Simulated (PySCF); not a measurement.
# doublet NaBr+: levels of theory compared

Aim: a comparison of 6 runs (U-r2SCAN/cc-pVTZ, U-revPBE/cc-pVTZ, UBHLYP/cc-pVTZ, UBLYP/cc-pVTZ, UM06-2X/cc-pVTZ, UM06-L/cc-pVTZ) of doublet NaBr+. The job is set up through a Python script.

The calculation is run with PySCF 2.14.0.

4 further runs of the same task are left out: 4 set aside as unsound or not needed.

## Step 1: Starting point

The species is NaBr+ (2 atoms), meant as a doublet with charge +1. As SMILES of the parent species, `[Na][Br]`. The shape is that of a PBE0-D4/def2-TZVP optimisation. That shape belongs to the parent species and isn't relaxed for this state.

Bond lengths: Na1–Br2 2.507 Å.

## Step 2: A single-point energy at U-r2SCAN/cc-pVTZ (run 1)

File job.py:

```python
from pyscf import gto, dft

system = gto.M(
    atom='Na 1.067110 -0.379380 0.537360; Br -1.067110 0.379380 -0.537360',
    max_memory=1860,
    verbose=3,
    charge=1,
    basis='cc-pvtz',
    spin=1,
)

mf = dft.UKS(system, xc='r2scan')
mf.grids.level = 5
mf.conv_tol = 1e-10
mf.kernel()
if not mf.converged:
    mf = mf.newton().run(mf.mo_coeff, mf.mo_occ)

energy = mf.e_tot
print(f'total energy: {energy:.8f} hartree')
```

Run with:

```sh
$ OMP_NUM_THREADS=1 python job.py
```

What it wrote:

```text
converged SCF energy = -2736.20567329147  <S^2> = 0.75424624  2S+1 = 2.0042417
total energy: -2736.20567329 hartree
```

Wall time 20 s (1 thread of Arm Neoverse V1, shared host); peak memory 0.4 GiB.

## Step 3: A single-point energy at U-revPBE/cc-pVTZ (run 2)

File mol.xyz:

```xyz
2
BrNa
Na     1.067110    -0.379380     0.537360
Br    -1.067110     0.379380    -0.537360
```

File calc.py:

```python
from pyscf import gto, dft

mol = gto.M(
    atom='mol.xyz',
    spin=1,
    charge=1,
    basis='cc-pvtz',
    verbose=4,
    max_memory=1860,
)

mf = dft.UKS(mol, xc='revpbe')
mf.conv_tol = 1e-10
mf.grids.level = 5
mf.kernel()
if not mf.converged:
    mf = mf.newton().run(mf.mo_coeff, mf.mo_occ)

energy = mf.e_tot
print('E = %.10f Eh' % energy)
```

Run with:

```sh
$ OMP_NUM_THREADS=1 python calc.py
```

What it wrote:

```text
PySCF version 2.14.0

[... 52 lines left out ...]
WARN: beta  nocc = 22  HOMO -0.305281250846699 >= LUMO -0.305281242727274
[... 38 lines left out ...]
converged SCF energy = -2735.98795536036  <S^2> = 0.75264777  2S+1 = 2.002646
E = -2735.9879553604 Eh
```

Run time: 9.9 s. Hardware: 1 thread of Arm Neoverse V1, shared host; peak memory 0.36 GiB.

Run 3 isn't shown in full; the table further down has it.

## Step 4: The energy at UBLYP/cc-pVTZ (run 4)

File input.py:

```python
from pyscf import gto, dft

system = gto.Mole()
system.atom = '''
Na     1.067110    -0.379380     0.537360
Br    -1.067110     0.379380    -0.537360
'''
system.max_memory = 1860
system.verbose = 3
system.spin = 1
system.charge = 1
system.basis = 'cc-pvtz'
system.build()

mf = dft.UKS(system, xc='blyp')
mf.grids.level = 5
mf.conv_tol = 1e-10
mf.kernel()
if not mf.converged:
    mf = mf.newton().run(mf.mo_coeff, mf.mo_occ)

e_final = mf.e_tot
print('E = %.10f Eh' % e_final)
```

Run with:

```sh
$ OMP_NUM_THREADS=1 python input.py
```

What it wrote:

```text
WARN: HOMO -0.467852623735778 >= LUMO -0.467425575952373

WARN: HOMO -0.46962767676261 >= LUMO -0.469282217563699

WARN: HOMO -0.468508544552854 >= LUMO -0.468043909505248

WARN: HOMO -0.468743750987233 >= LUMO -0.468068651262359

WARN: HOMO -0.468811965476311 >= LUMO -0.468038507453

converged SCF energy = -2736.27858616746  <S^2> = 0.75177329  2S+1 = 2.0017725
E = -2736.2785861675 Eh
```

Run time: 13 s. Hardware: 1 thread of Arm Neoverse V1, shared host; peak memory 0.36 GiB.

Run 5 isn't shown in full; the table further down has it.

## Step 5: A single-point energy at UM06-L/cc-pVTZ (run 6)

File input.py:

```python
from pyscf import gto, dft

molecule = gto.M(
    atom=[
    ('Na', (1.067110, -0.379380, 0.537360)),
    ('Br', (-1.067110, 0.379380, -0.537360)),
],
    verbose=4,
    charge=1,
    basis='cc-pvtz',
    max_memory=1860,
    spin=1,
)

myscf = dft.UKS(molecule, xc='m06-l')
myscf.grids.level = 5
myscf.conv_tol = 1e-10
myscf.kernel()
if not myscf.converged:
    myscf = myscf.newton().run(myscf.mo_coeff, myscf.mo_occ)

e_final = myscf.e_tot
print('Final energy', e_final)
```

Run with:

```sh
$ OMP_NUM_THREADS=1 python input.py
```

What it wrote:

```text
PySCF version 2.14.0

[... 50 lines left out ...]
WARN: beta  nocc = 22  HOMO -0.308585477347066 >= LUMO -0.308584568059886
[... 38 lines left out ...]
converged SCF energy = -2736.1597750421  <S^2> = 0.7549079  2S+1 = 2.0049019
Final energy -2736.159775042095
```

Run time: 19 s. Hardware: 1 thread of Arm Neoverse V1, shared host; peak memory 0.4 GiB.

## Step 6: The series

```csv
run,level,energy (Eh),HOMO energy (eV),LUMO energy (eV),⟨S²⟩,wall time
1,U-r2SCAN/cc-pVTZ,-2736.205673,-13.21,-12.30,0.754,20 s
2,U-revPBE/cc-pVTZ,-2735.987955,-12.86,-12.55,0.753,9.9 s
3,UBHLYP/cc-pVTZ,-2736.242368,-15.41,-10.20,0.754,10 s
4,UBLYP/cc-pVTZ,-2736.278586,-12.77,-12.72,0.752,13 s
5,UM06-2X/cc-pVTZ,-2736.269838,-15.44,-10.07,0.753,20 s
6,UM06-L/cc-pVTZ,-2736.159775,-12.92,-12.11,0.755,19 s
```

## Step 7: What came out

| quantity | value |
| --- | --- |
| run 6: total energy | -2736.15978 Eh |
| run 6: HOMO energy (highest over α and β) | -12.92 eV |
| run 6: LUMO energy (lowest over α and β) | -12.11 eV |
| run 6: ⟨S²⟩ | 0.755 |

Totals of different functionals can't be ranked against each other. All runs together took 92 s, the longest 20 s.
